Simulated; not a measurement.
# A free layer of SnSO, part 4 of 4

The task, for SnSO: relax the free sheet, then compute the sheet's bands, levels and charges.

DFT PBE+D3(BJ), scalar-relativistic, plane waves, PAW. The steps go on from the part before.

## (6) Bands, density of states and charges of the sheet

input.yaml

```yaml
crystal:
  lattice:
    - [3.4400254528, 0.0, 0.0]
    - [-1.7200127264, 2.9791494318, 0.0]
    - [0.0, 0.0, 32.0]
  atoms:
    - { symbol: Sn, position: [0.0, 0.0, 0.5061539409] }
    - { symbol: O, position: [0.3333333333, 0.6666666667, 0.5358593562] }
    - { symbol: S, position: [0.6666666667, 0.3333333333, 0.4579867029] }
  periodic: [true, true, false]
basis:
  ecutwfc: 420
kpoints:
  mp_grid: { grid: [9, 9, 1] }
  band_path:
    path:
      - [0, 0, 0]
      - [0.5, 0, 0]
      - [0.3333333333333, 0.3333333333333, 0]
      - [0, 0, 0]
    npoints: 16
hamiltonian:
  xc: pbe
  dispersion: d3bj
scf:
  occupations: { method: gaussian, width: 0.02 }
output:
  forces: true
  stress: true
  eigenvalues: true
  populations: true
  dos: { projected: true, de: 0.02, nscf_kmesh: { grid: [18, 18, 1] } }
  bader: true
  write_density: true
  write_potential: true
  elf: true
  volumetric_format: npy
```

Started as:

```sh
dft run input.yaml --threads 1 --pin off --max-ram 3072MiB --backend cpu --events-out ev --progress --plain --runs-dir out
```

The log of the run:

```text
Warning: RAYON_NUM_THREADS=1 ignored (pool sized by the plan → 1); use --threads N
Engine: dft, x86_64-unknown-linux-gnu
Pseudopotentials: kind: paw
Pseudopotential: Sn, paw, valence charge 14, recommended cutoff 420 eV (normal), Sn.paw
Pseudopotential: O, paw, valence charge 6, recommended cutoff 420 eV (normal), O.paw
Pseudopotential: S, paw, valence charge 6, recommended cutoff 420 eV (normal), S.paw
Functional definition: PBE
  parameter kappa = 0.804
  parameter beta = 0.06672455060314922
  exchange = pbe_x(kappa = kappa, mu = beta*pi^2/3)
  correlation = pbe_c(beta = beta)
Crystal: 3 atoms, lattice volume = 327.947 Å³
Basis set: ecut = 420 eV, 6347 PW (Γ), exchange–correlation on 48×48×432 points (8 copies of the dense FFT grid, shifted against one another)
Bands: 17, of which v1, the nominal top of the filled ones, is band 13 counted from 1 (12 counted from 0)
Symmetry: 6 space group operations
Space group: P3m1 (ITA 156), of the structure as read, at distance tolerance 6.9e-5 Å
k-points: 12 of 81 (time reversal used)
Non-local potential: Sn, projectors of the file, l = 0: 2, l = 1: 2, l = 2: 2, l = 3: 2
Non-local potential: O, projectors of the file, l = 0: 2, l = 1: 2, l = 2: 1
Non-local potential: S, projectors of the file, l = 0: 2, l = 1: 2, l = 2: 2
PAW form: soft (Blöchl's): semilocal exchange-correlation on the pseudo side does not see the compensation charge
PAW one-centre angular grid: Sn, 590 points (default); XC on 64 Gauss nodes
PAW one-centre angular grid: O, 110 points (default); XC on 64 Gauss nodes
PAW one-centre angular grid: S, 110 points (default); XC on 64 Gauss nodes
Initial density: superposition of atomic densities (neutral atoms: chi_scale 0, normalization atom), corrected by the library's trained network
Initial wavefunctions: pseudopotential atomic-orbital guess
Functional: x = pbe(κ = 0.804, μ = 0.2195149727645171), c = pbe(β = 0.06672455060314922)
SCF iter   1: F=—  HF=-7494.030063 eV  |F-HF|=—  |Δ(HF+E_count)|=         —  Δρ=1.71e-3  dr2=1.62e-2  ethr=1.77e-3  ⟨swp⟩=15.8  Hψ=2154  notcnv=0
preconditioner: auto → Resta (q_TF=auto, 1.788 Å⁻¹)  ε∞=1.4  [insulator: Δε(μ)=0.923 eV  Ē_g=17.231 eV  σ=0.020 eV  W_gap=1.00  n_scr=18 (ndim 8)  ℏωp=10.5 eV  f_vac=0.810  D(μ)=0.00/eV (n_scr^D=0)  ε∞_Penn≈1.4  vacuum switching on, ρ_ref=2.2e-2 e/Å³]
SCF iter   2: F=—  HF=-7494.033238 eV  |F-HF|=—  |Δ(HF+E_count)|=   3.18e-3  Δρ=2.27e-3  dr2=4.75e-2  ethr=6.23e-5  ⟨swp⟩=5.8  Hψ=698  notcnv=0
SCF iter   3: F=—  HF=-7494.027842 eV  |F-HF|=—  |Δ(HF+E_count)|=   5.40e-3  Δρ=6.44e-4  dr2=3.61e-3  ethr=6.23e-5  ⟨swp⟩=5.2  Hψ=480  notcnv=0  defer=2
SCF iter   4: F=—  HF=-7494.027798 eV  |F-HF|=—  |Δ(HF+E_count)|=   4.39e-5  Δρ=1.65e-4  dr2=1.72e-4  ethr=1.39e-5  ⟨swp⟩=4.3  Hψ=394  notcnv=0
SCF iter   5: F=—  HF=-7494.027916 eV  |F-HF|=—  |Δ(HF+E_count)|=   1.19e-4  Δρ=4.15e-5  dr2=6.81e-6  ethr=6.61e-7  ⟨swp⟩=4.1  Hψ=506  notcnv=0
SCF iter   6: F=—  HF=-7494.027952 eV  |F-HF|=—  |Δ(HF+E_count)|=   3.56e-5  Δρ=2.12e-5  dr2=2.29e-6  ethr=2.62e-8  ⟨swp⟩=3.7  Hψ=508  notcnv=0
SCF iter   7: F=-7494.027953 eV  HF=-7494.027953 eV  |F-HF|=9.77e-8  |Δ(HF+E_count)|=   4.24e-7  Δρ=4.76e-6  dr2=8.65e-8  ethr=3.85e-10  ⟨swp⟩=19.2  Hψ=2554  notcnv=0
SCF 1 converged in 7 iterations: F = -7494.027953 eV  dr2 = 8.65e-8
NSCF: frozen V_eff on 49 k-points
NSCF: frozen V_eff on 37 k-points
WARN: The output density's exchange-correlation potential varies sharply where the density is thin. Do not read a vacuum level from v_tot or v_xc, or from such a field of the output density. On a cell that repeats whose density bears no net charge and no dipole along the vacuum's axis use v_es (v_loc + v_h of the components); under efield.dipole_correction with no amplitude use v_es + v_field, which holds any external_charges[].barrier, or the levels of the report's work_function block, which leave it out; under a non-zero efield.amplitude the vacuum is tilted and has no level; on a cell that repeats and bears such a dipole with no correction it is tilted too, and efield.dipole_correction with no amplitude gives each side of its ramp a level where efield: is served; in a cell that repeats whose density bears a net charge (total_charge, or a fill off its count) it is curved and has none; of a slab under crystal.periodic whose density bears no net charge use v_es, which has a level on each side, short of where the two are joined; of another it falls or rises all the way out and has none; of a slab beside external_charges read slab_vacuum_level instead, which it has where they leave it neutral. The grid or the basis barely resolves most such structure, and the values can differ between equally converged runs; as a rule a tighter scf.convergence.dr2_threshold does not remove it. Where the density itself ripples (under the LDA too) a higher basis.ecutwfc lessens it. The files hold the spikes' plane waves up to the density's cutoff. Files: v_tot_of_output_density and the like, and their columns of v_z.tsv (output.write_potential); v_xc_of_output_density and the like, and their columns of v_comp_z.tsv (output.write_potential_components). Measured: with its Gaussian average of σ = 0.25 Å subtracted twice, the exchange-correlation potential is over 0.1 eV at 23 of the grid points where the equally averaged density (valence and model cores) is under 1e-3 e/Å³, and 0.177 eV at the most among them, at an averaged density of 1.3e-6 e/Å³. The input density's (outcome.potential() and, of a run that writes arrays, v_tot and v_xc) is over 0.1 eV, so measured, at 7 points of its own thin density, 0.132 eV at the most. See output.write_potential in the manual, Limitations
SCF converged after 7 iterations
Free energy (F): -7494.027953 eV
Harris-Foulkes:  -7494.027953 eV  (|F-HF|=9.77e-8)
Internal energy: -7494.027953 eV  (E = F + TS)
E sigma→0 (E₀):  -7494.027953 eV
Fermi energy:    -5.901851 eV
--- Per-component energies (eV) ---
  E_band       = -474.935017
  E_kinetic    = 468.486544
  E_local      = -42229.126026  (includes V_loc(G=0)·N_el)
  E_nonlocal   = 46.650347
  E_hartree    = 20960.813216
  E_xc         = -550.926216
  E_vxc        = -274.979914  (∫ρ·V_xc dr)
  E_paw        = -4902.159968  (= ΣΔE_a)
  E_vpaw       = -407.601012  (= ΣTr[D̂ρ^β])
  E_aug_tail   = 0.002368  (compensation charges beyond the density's cutoff)
  E_ewald      = 18712.761549
  E_disp       = -0.529767  (pairwise vdW)
  E_smearing   = -0.000000  (= −TS)
  E_closure    = -0.000000  (closes the sum)
  Σ components = -7494.027953   (vs F -7494.027953, Δ=0.00e0)
--- Forces (eV/Å), atoms counted from 1 ---
  atom   1  Sn     0.00000000     0.00000000    -0.00290623
  atom   2  O      0.00000000     0.00000000    -0.00201936
  atom   3  S      0.00000000    -0.00000000     0.00501353
  max |Σ_I F_I| component: 8.79e-5 eV/Å
--- 2D stress c σ (N/m, compression-positive) ---
       -0.002156       0.000000       0.000000
        0.000000      -0.002156       0.000000
        0.000000       0.000000       0.000000
  P = ½ c Tr σ = -0.0022 N/m
--- Band table (eV; the first three rows and the last of 12) ---
  k-point 0: bands = ["-27.6510", "-27.6016", "-27.6016", "-27.5079", "-27.5079", "-24.5036", "-19.5536", "-11.7057", "-9.0330", "-9.0330", "-8.0196", "-6.3186", "-6.3186", "-5.4854", "-1.6659 (-1.6659°)", "-0.4296", "-0.2104"]
  k-point 1: bands = ["-27.6741", "-27.5974", "-27.5883", "-27.5173", "-27.5073", "-24.4076", "-19.4094", "-11.7992", "-9.4372", "-9.1629", "-7.9221", "-7.0993", "-6.4368", "-5.0061", "-1.2873 (-1.2873°)", "-0.3464", "-0.0493"]
  k-point 2: bands = ["-27.7553", "-27.5723", "-27.5636", "-27.5298", "-27.4964", "-24.1531", "-19.0134", "-12.2195", "-10.0839", "-9.4842", "-8.3596", "-7.7497", "-6.6840", "-4.2077", "-1.7158", "0.0713", "0.5843"]
  k-point 11: bands = ["-27.8507", "-27.6365", "-27.5171", "-27.5022", "-27.4948", "-23.4227", "-17.7130", "-13.8563", "-11.1472", "-10.4451", "-10.0694", "-7.8586", "-7.4067", "-3.3904", "-0.3461", "0.6391", "0.7564"]
  ° read free of the cell's end (the report's vacuum.weakly_bound_levels)
--- Löwdin populations: 3 sites ---
  site symbol       q [e]
     0     Sn     12.7550
     1      O      6.7576
     2      S      6.3292
  spilling = 0.006083 (of n_electrons = 26.000000)
--- Bader charges: 3 sites ---
  site symbol  charge [e]  shift [e]
     0     Sn      1.9547     0.0036
     1      O     -1.1526     0.0033
     2      S     -0.8021     0.0003
  estimated error of the sums over rays = 4.1e-4 e
```

It took 35 s on 1 thread of an x86-64 CPU, shared host; peak memory 0.54 GiB.

From the log: gap 0.83 eV; ionisation potential 6.38 eV (top face), 6.26 eV (bottom face); electron affinity 5.55 eV (top face), 5.42 eV (bottom face).

Plane-averaged electrostatic potential energy of an electron across the slab, counted from the valence-band top:

(z (Å), V (eV)): (8.89, 6.26), (9.19, 6.26), (9.48, 6.26), (9.78, 6.26), (10.07, 6.26), (10.37, 6.26), (10.67, 6.26), (10.96, 6.25), (11.26, 6.25), (11.56, 6.25), (11.85, 6.25), (12.15, 6.24), (12.44, 6.22), (12.74, 6.16), (13.04, 6.00), (13.33, 5.60), (13.63, 4.56), (13.93, 1.79), (14.22, -2.64), (14.52, -5.00), (14.81, -5.78), (15.11, -5.54), (15.41, -5.05), (15.70, -4.54), (16.00, -2.48), (16.30, -2.08), (16.59, -5.45), (16.89, -8.30), (17.19, -5.94), (17.48, -1.18), (17.78, 3.58), (18.07, 5.46), (18.37, 6.04), (18.67, 6.25), (18.96, 6.33), (19.26, 6.36), (19.56, 6.37), (19.85, 6.38), (20.15, 6.38), (20.44, 6.38), (20.74, 6.38), (21.04, 6.38), (21.33, 6.38), (21.63, 6.38), (21.93, 6.38), (22.22, 6.38), (22.52, 6.38), (22.81, 6.38), (23.11, 6.38)

Per atom:

```
atom  Löwdin electrons  Bader charge (e)  Bader volume (Å³)
 Sn1             12.75             +1.95               13.6
  O2              6.76             -1.15               17.7
  S3              6.33             -0.80               27.1
```

The Löwdin counts miss 0.16 of the 26 electrons, which the atomic orbitals do not span, so they are no charges.

bands.tsv at the labelled points (eV, zero at the valence-band top; the bands nearest the gap):

| point | band 10 | band 11 | band 12 | band 13 | band 14 | band 15 | band 16 | band 17 |
| --- | --- | --- | --- | --- | --- | --- | --- | --- |
| Γ | -2.71 | -1.70 | 0.00 | 0.00 | 0.83 | 4.65 | 5.89 | 6.11 |
| M | -3.77 | -2.55 | -1.26 | -0.72 | 1.82 | 4.89 | 6.70 | 7.16 |
| K | -4.13 | -3.75 | -1.54 | -1.09 | 2.93 | 5.97 | 6.96 | 7.08 |
| Γ | -2.71 | -1.70 | 0.00 | 0.00 | 0.83 | 4.65 | 5.89 | 6.11 |

Highest filled and lowest empty level along the path:

```
distance (1/Å)  highest filled (eV)  lowest empty (eV)
          0.00                 0.00               0.83
          0.26                -0.15               1.42
          0.53                -0.43               2.23
          0.79                -0.65               2.09
          1.05                -0.72               1.82
          1.21                -0.98               2.03
          1.36                -1.14               2.46
          1.51                -1.10               2.81
          1.66                -1.09               2.93
          1.97                -1.07               2.77
          2.27                -0.92               2.51
          2.58                -0.26               1.57
          2.88                 0.00               0.83
```

States per cell in windows of 1 eV, from dos.tsv and pdos.tsv (zero at the valence-band top):

```csv
from,to,total,Sn 5s,Sn 5p,O 2p,S 3p
-7,-6,0.71,0.28,0.01,0.21,0.10
-6,-5,0.59,0.12,0.05,0.15,0.15
-5,-4,1.84,0.01,0.44,0.78,0.50
-4,-3,1.99,0.01,0.31,1.29,0.31
-3,-2,1.59,0.01,0.14,0.82,0.55
-2,-1,3.02,0.02,0.06,1.23,1.64
-1,0,1.37,0.00,0.07,0.19,1.08
0,1,0.03,0.01,0.01,0.00,0.02
1,2,0.41,0.13,0.06,0.06,0.11
2,3,1.57,0.61,0.10,0.37,0.40
3,4,0.00,0.00,0.00,0.00,0.00
4,5,0.92,0.06,0.51,0.03,0.14
5,6,1.04,0.03,0.54,0.05,0.16
```

Below -7 eV lie 15 or so more states.

Density in a lattice plane of the grid's cell (edges 3.44 and 32.00 Å, at 0.000 of the third edge), which holds Sn.

Ten even steps from ' ' (0.00 e/Å³) to '@' (13.95 e/Å³):
```
            
            
            
            
            
            
            
            
            
@@::      ::
            
            
            
            
            
            
            
            
            
            
```
Columns run along the first of these edges and rows up along the second, over one cell in 6 and 20 even steps from the bottom left corner. Atoms in the plane (fractional): Sn at (0.00, 0.51).

ELF in the same plane.

Values, 12 rows by 6 columns:
```
0.00 0.00 0.00 0.00 0.00 0.00
0.00 0.00 0.00 0.00 0.00 0.00
0.00 0.00 0.00 0.00 0.00 0.00
0.00 0.00 0.00 0.00 0.00 0.00
0.00 0.01 0.05 0.09 0.05 0.01
0.00 0.12 0.19 0.13 0.19 0.12
0.01 0.03 0.29 0.50 0.29 0.03
0.00 0.00 0.00 0.00 0.00 0.00
0.00 0.00 0.00 0.00 0.00 0.00
0.00 0.00 0.00 0.00 0.00 0.00
0.00 0.00 0.00 0.00 0.00 0.00
0.00 0.00 0.00 0.00 0.00 0.00
```
Columns run along the first of these edges and rows up along the second, over one cell in 6 and 12 even steps from the bottom left corner. Atoms in the plane (fractional): Sn at (0.00, 0.51).

Both are smooth fields of the valence electrons: close to the nuclei they are not physical.

Maxima of ELF outside the ion cores: 0.92 beside S, off the lines to its neighbours, 0.9 Å from S; 0.89 beside O, off the lines to its neighbours, 0.7 Å from O; 0.88 on the S–Sn line, 0.8 Å from S.

## (7) Changing settings: symmetry.detect false, eigensolver.kind davidson

input.yaml

```yaml
crystal:
  lattice:
    - [3.4400254528, 0.0, 0.0]
    - [-1.7200127264, 2.9791494318, 0.0]
    - [0.0, 0.0, 32.0]
  atoms:
    - { symbol: Sn, position: [0.0, 0.0, 0.5061539409] }
    - { symbol: O, position: [0.3333333333, 0.6666666667, 0.5358593562] }
    - { symbol: S, position: [0.6666666667, 0.3333333333, 0.4579867029] }
  periodic: [true, true, false]
  symmetry: { detect: false }
basis:
  ecutwfc: 420
kpoints:
  mp_grid: { grid: [9, 9, 1] }
hamiltonian:
  xc: pbe
  dispersion: d3bj
scf:
  occupations: { method: gaussian, width: 0.02 }
  eigensolver: { kind: davidson }
output:
  forces: true
  eigenvalues: true
  stress: true
```

Started as:

```sh
dft run input.yaml --threads 1 --pin off --max-ram 3072MiB --backend cpu --events-out ev --progress --plain --runs-dir out
```

The log of the run, shortened:

```text
Warning: RAYON_NUM_THREADS=1 ignored (pool sized by the plan → 1); use --threads N
[...]
[... 5 set-up lines as earlier in the session ...]
[...]
Crystal: 3 atoms, lattice volume = 327.947 Å³
[...]
--- 2D stress c σ (N/m, compression-positive) ---
       -0.002213      -0.000000      -0.000000
       -0.000000      -0.002213      -0.000000
        0.000000       0.000000       0.000000
  P = ½ c Tr σ = -0.0022 N/m
--- Band table (eV; the first three rows and the last of 41) ---
  k-point 0: bands = ["-27.6515", "-27.6020", "-27.6020", "-27.5084", "-27.5084", "-24.5040", "-19.5539", "-11.7061", "-9.0333", "-9.0333", "-8.0200", "-6.3190", "-6.3190", "-5.4858", "-1.6664 (-1.6664°)", "-0.4320", "-0.2192"]
[...]
  ° read free of the cell's end (the report's vacuum.weakly_bound_levels)
```

It took 15 s on 1 thread of an x86-64 CPU, shared host; peak memory 0.53 GiB.

```
    run     ending  energy change  gap (eV)  force (eV/Å)  cycles  time
 step 6  converged              0      0.83          0.01       7  35 s
variant  converged   0.0 meV/atom      0.83          0.00       8  15 s
```

The changed use of symmetry and solver doesn't alter the result here (within 0.5 meV/atom).

## (8) Outcome

What follows sums up all 4 parts.

```
                   quantity                                                                        value
        sheet: relaxed cell  a = 3.440 Å, b = 3.440 Å, c = 32.000 Å, α = 90.00°, β = 90.00°, γ = 120.00°
sheet: space group (0.01 Å)                                                               P3m1 (No. 156)
                        gap                                                                      0.83 eV
       ionisation potential                                    6.38 eV (top face), 6.26 eV (bottom face)
          electron affinity                                    5.55 eV (top face), 5.42 eV (bottom face)
              Bader charges                                                 Sn +1.95, O -1.15, S -0.80 e
```

**Reading.** The sheet has a gap of 0.83 eV, direct on the path, with the valence top at Γ and the conduction bottom at Γ. Of the projected weight, the top eV of the valence band is S 3p (79 %), and the lowest eV of the conduction band Sn 5s (31 %) and S 3p (30 %). By Bader's charges (2.0 e at most) the bonding is polar.

These are semilocal Kohn-Sham gaps, which aren't the measured quantity. Such gaps usually fall short of the measured ones.
